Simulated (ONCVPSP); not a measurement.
# Fr, ONCV: a sweep of the rcfact

Aim: generate and test one potential in full, then change the rcfact and see what happens to hardness, ghosts and transferability.

The numbers are computed with ONCVPSP 4.0.1 (PBEsol, scalar-relativistic, spin-unpolarised reference atom).

## (1) The atom and the settings

The settings as typed:

- element: francium (Fr, Z = 87)
- type: optimised norm-conserving Vanderbilt (ONCV)
- frozen core: [Xe] 4f14 5d10
- valence charge: 9
- reference configuration: 6s2 6p6 7s1
- partial waves: 6s+7s: rc 3.05 bohr, ncon 4, nbas 7, qcut 4.3 1/bohr, 2 projectors; 6p: rc 2.35 bohr, ncon 4, nbas 7, qcut 3.5 1/bohr, 2 projectors, debl 2.8 Ha; d scattering state at 0.15 Ha: rc 3.05 bohr, ncon 5, nbas 9, qcut 2.8 1/bohr, 2 projectors, debl 1.6 Ha
- local potential: polynomial inside 2.10 bohr (lpopt 5, dvloc0 3 Ha)
- core correction: Teter function, fcfact 2.25, rcfact 1.6

An earlier all-electron run gives the scale for the radii.

All-electron outer shells of the reference configuration (PBEsol, scalar-relativistic, ld1.x):

| shell | level (eV) | outermost node (bohr) | outermost maximum (bohr) |
| --- | --- | --- | --- |
| 6s | -28.53 | 0.88 | 1.58 |
| 6p | -12.24 | 1.01 | 1.93 |
| 7s | -2.17 | 2.12 | 4.58 |
| 7p | -0.58 | 2.81 | 6.92 |
| 6d | -0.21 | 1.29 | 4.75 |

## (2) The first potential

Input file Fr.dat:

```
# ATOM AND REFERENCE CONFIGURATION
# atsym  z   nc   nv     iexc    psfile
  Fr 87.00   13    3  -116133      upf
#
#   n    l    f
    1    0    2.00
    2    0    2.00
    2    1    6.00
    3    0    2.00
    3    1    6.00
    3    2   10.00
    4    0    2.00
    4    1    6.00
    4    2   10.00
    4    3   14.00
    5    0    2.00
    5    1    6.00
    5    2   10.00
    6    0    2.00
    6    1    6.00
    7    0    1.00
#
# PSEUDOPOTENTIAL AND OPTIMIZATION
# lmax
    2
#
#   l,   rc,      ep,       ncon, nbas, qcut
    0    3.05    0.00    4    7    4.30
    1    2.35    0.00    4    7    3.50
    2    3.05    0.15    5    9    2.80
#
# LOCAL POTENTIAL
# lloc, lpopt,  rc(5),   dvloc0
    4    5    2.10    3.00
#
# VANDERBILT-KLEINMAN-BYLANDER PROJECTORs
# l, nproj, debl
    0    2    3.60
    1    2    2.80
    2    2    1.60
#
# MODEL CORE CHARGE
# icmod, fcfact, rcfact
    3    2.25    1.60
#
# LOG DERIVATIVE ANALYSIS
# epsh1, epsh2, depsh
   -3.00    5.00    0.02
#
# OUTPUT GRID
# rlmax, drl
    6.00    0.01
#
# TEST CONFIGURATIONS
# ncnf
    4
# nvcnf
#   n    l    f
    3
    6    0    2.00
    6    1    6.00
    7    0    0.00
#
    3
    6    0    2.00
    6    1    6.00
    7    0    0.50
#
    4
    6    0    2.00
    6    1    6.00
    7    0    0.00
    7    1    1.00
#
    3
    6    0    2.00
    6    1    5.00
    7    0    1.00
#
```

The run is started by

```console
$ oncvpsp.x < Fr.dat > Fr.out
```

The output, Fr.out (without the consistency checks and plot data):

```text
ONCVPSP  (Optimized Norm-Conservinng Vanderbilt PSeudopotential)
scalar-relativistic version 4.0.1

#   n    l    f        energy (Ha)
    1    0    2.00    -3.7258929E+03
    2    0    2.00    -6.8161316E+02
    2    1    6.00    -5.7597133E+02
    3    0    2.00    -1.6812709E+02
    3    1    6.00    -1.3837012E+02
    3    2   10.00    -1.1037925E+02
    4    0    2.00    -4.0662511E+01
    4    1    6.00    -3.0927027E+01
    4    2   10.00    -2.0402502E+01
    4    3   14.00    -8.9750435E+00
    5    0    2.00    -8.1506278E+00
    5    1    6.00    -5.2736654E+00
    5    2   10.00    -2.1173089E+00
    6    0    2.00    -1.0485650E+00
    6    1    6.00    -4.4997080E-01
    7    0    1.00    -7.9745428E-02

Reference configufation results
  iterations    26
  all-electron total energy (Ha)   -2.42524199D+04

Begin loop to  construct optimized pseudo wave functions
and semi-local pseudopoentials for all angular momenta

Calculating optimized projector #   1

 for l=   0

    Fraction of norm inside rc  0.972056
    Optimizing pswf for qcut=   4.30 a_B^-1,  ecut=   9.25 Ha
    Residual kinetic energy error=  2.97D-07 Ha

    Energy error per electron        Cutoff
         Ha          eV             Ha
         0.01000     0.27211        3.23
         0.00100     0.02721        5.36
         0.00010     0.00272        6.74
         0.00001     0.00027        7.87

Calculating optimized projector #   2

 for l=   0

    Fraction of norm inside rc  0.072466
    Optimizing pswf for qcut=   4.30 a_B^-1,  ecut=   9.25 Ha
    Residual kinetic energy error=  7.09D-07 Ha

    Energy error per electron        Cutoff
         Ha          eV             Ha
         0.01000     0.27211        1.38
         0.00100     0.02721        4.79
         0.00010     0.00272        6.62
         0.00001     0.00027        7.99

   Wellstate for l =  1  n =  8
     eigenvalue =   2.3500
     asymptotic potential =   2.8500
     half-point radius =  3.8402

Calculating optimized projector #   1

 for l=   1

    Fraction of norm inside rc  0.600033
    Optimizing pswf for qcut=   3.49 a_B^-1,  ecut=   6.10 Ha
    Residual kinetic energy error=  2.64D-03 Ha

    Energy error per electron        Cutoff
         Ha          eV             Ha
         0.01000     0.27211        2.90
         0.00100     0.02721       11.77
         0.00010     0.00272       25.02
         0.00001     0.00027       30.39

Calculating optimized projector #   2

 for l=   1

    Fraction of norm inside rc  0.155217
    Optimizing pswf for qcut=   3.49 a_B^-1,  ecut=   6.10 Ha
    Residual kinetic energy error=  4.00D-02 Ha

    Energy error per electron        Cutoff
         Ha          eV             Ha
         0.01000     0.27211        7.83
         0.00100     0.02721       26.72
         0.00010     0.00272       34.08
         0.00001     0.00027       38.28

   Wellstate for l =  2  n =  7
     eigenvalue =   0.1500
     asymptotic potential =   0.6500
     half-point radius = 13.6650

   Wellstate for l =  2  n =  8
     eigenvalue =   1.7500
     asymptotic potential =   2.2500
     half-point radius =  5.1227

Calculating optimized projector #   1

 for l=   2

    Fraction of norm inside rc  0.167797
    Optimizing pswf for qcut=   2.79 a_B^-1,  ecut=   3.90 Ha
    Residual kinetic energy error=  2.99D-05 Ha

    Energy error per electron        Cutoff
         Ha          eV             Ha
         0.01000     0.27211        1.68
         0.00100     0.02721        2.54
         0.00010     0.00272        3.61
         0.00001     0.00027        9.93

Calculating optimized projector #   2

 for l=   2

    Fraction of norm inside rc  0.206159
    Optimizing pswf for qcut=   2.79 a_B^-1,  ecut=   3.90 Ha
    Residual kinetic energy error=  2.84D-03 Ha

    Energy error per electron        Cutoff
         Ha          eV             Ha
         0.01000     0.27211        3.76
         0.00100     0.02721        4.87
         0.00010     0.00272       11.43
         0.00001     0.00027       25.77

Construct Vanderbilt / Kleinmman-Bylander projectors

B matrix Hermiticity error, ll=   0
   1   2    5.3127E-05

  Orthonormal projector coefficients  1.9057E+00 -3.3497E-01

B matrix Hermiticity error, ll=   1
   1   2   -2.6222E-04

  Orthonormal projector coefficients  9.3891E+00  1.3341E+00

B matrix Hermiticity error, ll=   2
   1   2    5.3993E-05

  Orthonormal projector coefficients  8.2788E-01  3.0885E-01

Model core correction analysis
  based on d2Exc/dn_idn_j

d2excae - all-electron derivatives

   -2.177828D-02   -1.694545D-02   -1.178171D-03
   -1.694541D-02   -1.897151D-02   -3.482568D-03
   -1.177177D-03   -3.477998D-03   -3.272834D-02

d2excps - pseudofunction derivatives with no core correction

   -3.668908D-02   -2.178799D-02   -2.243681D-03
   -2.178925D-02   -2.152483D-02   -3.805650D-03
   -2.243267D-03   -3.801066D-03   -3.281219D-02

rms 2nd derivative error    5.560298E-03

rmatch, rhocmatch    1.5461    1.6200

Teter function model core charge with specified parameters

d2excps - pseudofunction derivatives with core correction

   -2.366300D-02   -1.609713D-02   -1.516365D-03
   -1.609716D-02   -1.776058D-02   -3.568251D-03
   -1.515422D-03   -3.563738D-03   -3.268921D-02

rms 2nd derivative error    8.629885E-04

Pseudoatom total energy  -19.648161

Diagnostic tests using Vanderbilt-Kleinman-Bylander pseudopotentials
  1 or more projectors used as specified by nproj input data

   l    rcore       rmatch      e in        delta e   norm test  slope test

   0   3.0577379   3.1505775  -1.0485650   0.0000003   1.0001220   1.0001160
   0   3.0577379   3.1505775  -0.0797454   0.0000003   1.0000099   1.0000082

   1   2.3501150   2.4214695  -0.4499708  -0.0000014   1.0000086   1.0000202
   1   2.3501150   2.4214695   2.3500292   0.0000641   1.0007587   1.0007587

   2   3.0577379   3.1505775   0.1500000   0.0000010   1.0000484   1.0000484
   2   3.0577379   3.1505775   1.7500000   0.0000175   1.0001499   1.0001499

 Testing for bound ghosts
   n   l    E NL Schr. Eq   E Basis Diag.   E Cutoff

   1   0       -1.048565       -1.048534     20.43
   2   0       -0.079745       -0.066424     20.43

   2   1       -0.449972       -0.449702     40.19

   3   2       -0.007597        0.013158     47.34

 Testing for highly-localized positive-energy ghosts
       l    <radius>/rc     E Basis Diag.   E Cutoff

       1        0.624943       21.941759     40.19  WARNING - GHOST(+)

Test configuration 0

   n   l     f        eae           eps        diff
   1   0  2.0000-3725.89292583
   2   0  2.0000 -681.61315925
   2   1  6.0000 -575.97132875
   3   0  2.0000 -168.12708931
   3   1  6.0000 -138.37012183
   3   2 10.0000 -110.37925153
   4   0  2.0000  -40.66251118
   4   1  6.0000  -30.92702658
   4   2 10.0000  -20.40250219
   4   3 14.0000   -8.97504346
   5   0  2.0000   -8.15062782
   5   1  6.0000   -5.27366543
   5   2 10.0000   -2.11730889
   6   0  2.0000   -1.04856500   -1.04856474    2.60D-07
   6   1  6.0000   -0.44997080   -0.44997217   -1.37D-06
   7   0  1.0000   -0.07974543   -0.07974515    2.73D-07

    Total energies and differences
      AE_ref= -2.42524199D+04  AE_tst= -2.42524199D+04  dif=  0.00D+00
      PS_ref= -1.96481612D+01  PS_tst= -1.96481612D+01  dif= -4.97D-14
      PSP excitation error=  4.97D-14

Test configuration 1

   n   l     f        eae           eps        diff
   1   0  2.0000-3726.08800031
   2   0  2.0000 -681.80819298
   2   1  6.0000 -576.16634395
   3   0  2.0000 -168.32215060
   3   1  6.0000 -138.56517940
   3   2 10.0000 -110.57431086
   4   0  2.0000  -40.85754523
   4   1  6.0000  -31.12204959
   4   2 10.0000  -20.59751623
   4   3 14.0000   -9.17005460
   5   0  2.0000   -8.34547495
   5   1  6.0000   -5.46841937
   5   2 10.0000   -2.31187002
   6   0  2.0000   -1.24264738   -1.24316790   -5.21D-04
   6   1  6.0000   -0.64120160   -0.64124763   -4.60D-05

    Total energies and differences
      AE_ref= -2.42524199D+04  AE_tst= -2.42522740D+04  dif=  1.46D-01
      PS_ref= -1.96481612D+01  PS_tst= -1.95021480D+01  dif=  1.46D-01
      PSP excitation error= -8.07D-05

Test configuration 2

   n   l     f        eae           eps        diff
   1   0  2.0000-3725.98442620
   2   0  2.0000 -681.70464425
   2   1  6.0000 -576.06280693
   3   0  2.0000 -168.21858461
   3   1  6.0000 -138.46161576
   3   2 10.0000 -110.47074608
   4   0  2.0000  -40.75399664
   4   1  6.0000  -31.01850798
   4   2 10.0000  -20.49398029
   4   3 14.0000   -9.06652049
   5   0  2.0000   -8.24204451
   5   1  6.0000   -5.36504755
   5   2 10.0000   -2.20861867
   6   0  2.0000   -1.13973534   -1.13989716   -1.62D-04
   6   1  6.0000   -0.54016417   -0.54014798    1.62D-05
   7   0  0.5000   -0.14481288   -0.14486292   -5.00D-05

    Total energies and differences
      AE_ref= -2.42524199D+04  AE_tst= -2.42523640D+04  dif=  5.59D-02
      PS_ref= -1.96481612D+01  PS_tst= -1.95922605D+01  dif=  5.59D-02
      PSP excitation error= -1.28D-05

Test configuration 3

   n   l     f        eae           eps        diff
   1   0  2.0000-3725.94870823
   2   0  2.0000 -681.66897305
   2   1  6.0000 -576.02711869
   3   0  2.0000 -168.18297198
   3   1  6.0000 -138.42600092
   3   2 10.0000 -110.43513146
   4   0  2.0000  -40.71840415
   4   1  6.0000  -30.98291355
   4   2 10.0000  -20.45838510
   4   3 14.0000   -9.03092764
   5   0  2.0000   -8.20644821
   5   1  6.0000   -5.32942748
   5   2 10.0000   -2.17296827
   6   0  2.0000   -1.10429466   -1.10473017   -4.36D-04
   6   1  6.0000   -0.50375069   -0.50378043   -2.97D-05
   7   1  1.0000   -0.04619898   -0.04619913   -1.53D-07

    Total energies and differences
      AE_ref= -2.42524199D+04  AE_tst= -2.42523614D+04  dif=  5.85D-02
      PS_ref= -1.96481612D+01  PS_tst= -1.95895700D+01  dif=  5.86D-02
      PSP excitation error= -6.02D-05

Test configuration 4

   n   l     f        eae           eps        diff
   1   0  2.0000-3726.25494372
   2   0  2.0000 -681.97344776
   2   1  6.0000 -576.33176611
   3   0  2.0000 -168.48647165
   3   1  6.0000 -138.72950872
   3   2 10.0000 -110.73863590
   4   0  2.0000  -41.02115835
   4   1  6.0000  -31.28558108
   4   2 10.0000  -20.76095613
   4   3 14.0000   -9.33340552
   5   0  2.0000   -8.50693992
   5   1  6.0000   -5.62932428
   5   2 10.0000   -2.47075471
   6   0  2.0000   -1.38021893   -1.38288162   -2.66D-03
   6   1  5.0000   -0.75768079   -0.75931852   -1.64D-03
   7   0  1.0000   -0.27470617   -0.27464484    6.13D-05

    Total energies and differences
      AE_ref= -2.42524199D+04  AE_tst= -2.42518202D+04  dif=  6.00D-01
      PS_ref= -1.96481612D+01  PS_tst= -1.90473154D+01  dif=  6.01D-01
      PSP excitation error= -1.13D-03
```

It took 7.9 s on 1 thread of Intel Xeon Platinum 8488C, shared host.

Partial waves on a coarse radial grid (AE all-electron, PS pseudo):

```
r (bohr)    6s AE   6s PS    6p AE   6p PS
   0.152  -0.1369  0.0984  -0.1156  0.0077
   0.305   0.2963  0.1985   0.2509  0.0321
   0.458  -0.2389  0.3000  -0.0824  0.0753
   0.610  -0.4857  0.4012  -0.3621  0.1365
   0.762  -0.2879  0.4998  -0.3516  0.2117
   0.915   0.0888  0.5922  -0.1541  0.2950
   1.068   0.4436  0.6728   0.1012  0.3813
   1.220   0.6962  0.7359   0.3360  0.4682
   1.372   0.8411  0.7779   0.5209  0.5551
   1.525   0.8978  0.7963   0.6507  0.6382
   1.678   0.8904  0.7905   0.7296  0.7075
   1.830   0.8423  0.7625   0.7666  0.7522
   1.982   0.7710  0.7160   0.7722  0.7670
   2.135   0.6884  0.6553   0.7548  0.7541
   2.288   0.6035  0.5864   0.7217  0.7217
   2.440   0.5222  0.5147   0.6788  0.6788
   2.592   0.4468  0.4443   0.6303  0.6303
   2.745   0.3786  0.3780   0.5790  0.5790
   2.898   0.3184  0.3183   0.5274  0.5274
   3.050   0.2665  0.2664   0.4775  0.4774
   3.202   0.2219  0.2219   0.4299  0.4299
   3.355   0.1838  0.1838   0.3850  0.3850
   3.508   0.1517  0.1517   0.3435  0.3435
   3.660   0.1250  0.1250   0.3058  0.3058
   3.812   0.1028  0.1028   0.2715  0.2715
   3.965   0.0842  0.0842   0.2404  0.2404
```

Densities times 4π (e/bohr³); a dash where the program caps the true core:

```
r (bohr)  pseudo valence  true core  model core
   0.152          0.8828          –       3.602
   0.458           1.053          –        3.27
   0.762           1.356          –       2.693
   1.068           1.587          –           2
   1.372           1.643        3.8       1.335
   1.678           1.517     0.8485      0.7899
   1.982            1.16     0.1925      0.4108
   2.288          0.7294    0.04397       0.182
   2.592          0.4188     0.0103      0.0668
   2.898          0.2324   0.002421     0.01867
   3.202          0.1302  0.0005818    0.003438
   3.508         0.07491  0.0001398   0.0002195
   3.812          0.0455  3.433e-05   1.848e-05
```

## (3) Transferability, from the output's test configurations

The tests as a table, with energies relative to 6s2 6p6 7s1.

| valence configuration | charge | ΔE all-electron (eV) | error AE − PS (meV) |
| --- | --- | --- | --- |
| 6s2 6p6 7s0 | +1 | 3.971 | -2.2 |
| 6s2 6p6 7s0.5 | +0.5 | 1.521 | -0.3 |
| 6s2 6p6 7s0 7p1 | 0 | 1.593 | -1.6 |
| 6s2 6p5 7s1 | +1 | 16.319 | -31 |

## (4) Logarithmic derivatives

Taken from the files of the generation run. The phase is arctan(r·R′/R) of the radial function R, unwrapped, with energies in Ha. A pole is an energy at which the radial function vanishes at the test radius. The pseudo phase is shifted by a multiple of π to meet the all-electron one at the reference energy. Levels narrower than the energy grid can be missing from the poles. The last column is the largest difference on the grid between −0.5 and +0.5 Ha.

```tsv
channel	radius (bohr)	reference (Ha)	poles AE	poles PS	window around the reference with phases within 0.05 rad (Ha)	largest difference near zero (rad)
s	3.09	-0.08	-0.96, 1.76	-0.96, 1.68, 3.77	below 2.3	0.003
p	2.38	-0.45	0.54	0.55	the whole range	0.000
d	3.09	0.15	-2.10, 0.84, 3.90	0.84, 3.70	-2.1 to 4.2	0.002
```

Phases (rad) along the scan:

```
E (Ha)    s AE     s PS    p AE    p PS
 -2.98   1.401    1.400   1.319   1.320
 -2.54   1.378    1.378   1.279   1.280
 -2.10   1.343    1.343   1.215   1.216
 -1.66   1.271    1.271   1.091   1.092
 -1.22   0.690    0.689   0.760   0.762
 -0.78  -1.740   -1.740  -0.390  -0.389
 -0.34  -1.985   -1.985  -1.217  -1.217
  0.10  -2.796   -2.796  -1.456  -1.456
  0.54  -4.244   -4.247  -1.570  -1.570
  0.98  -4.547   -4.551  -1.654  -1.653
  1.42  -4.658   -4.665  -1.740  -1.739
  1.86  -4.727   -4.744  -1.868  -1.868
  2.30  -4.792   -4.845  -2.169  -2.169
  2.74  -4.888   -5.335  -3.259  -3.257
  3.18  -5.172   -7.641  -4.191  -4.187
  3.62  -7.048   -7.820  -4.441  -4.438
  4.06  -7.618   -7.919  -4.546  -4.542
  4.50  -7.735   -8.154  -4.605  -4.601
  4.94  -7.790  -10.552  -4.645  -4.642
```

## (5) Convergence and ghost test

Read off the output, the cutoffs (Ha) at which the residual kinetic energy of the hardest occupied pseudo-wave falls to 1 and 0.1 mHa per electron: 12 Ha and 25 Ha.

The program's own ghost test: no bound ghost flagged; GHOST(+) flagged for p at 597.1 eV.

Cutoff (Ha) at which the first wave of each channel reaches a given error (Ha per electron):

```
  error    s     p    d
1.0e-02  3.2   2.9  1.7
3.2e-03  4.5   5.8  2.1
1.0e-03  5.4  11.8  2.5
3.2e-04  6.2  21.9  3.0
1.0e-04  6.7  25.0  3.6
3.2e-05  7.3  27.1  4.3
1.0e-05  7.9  30.4  9.9
```

[end of part 1 of 2]
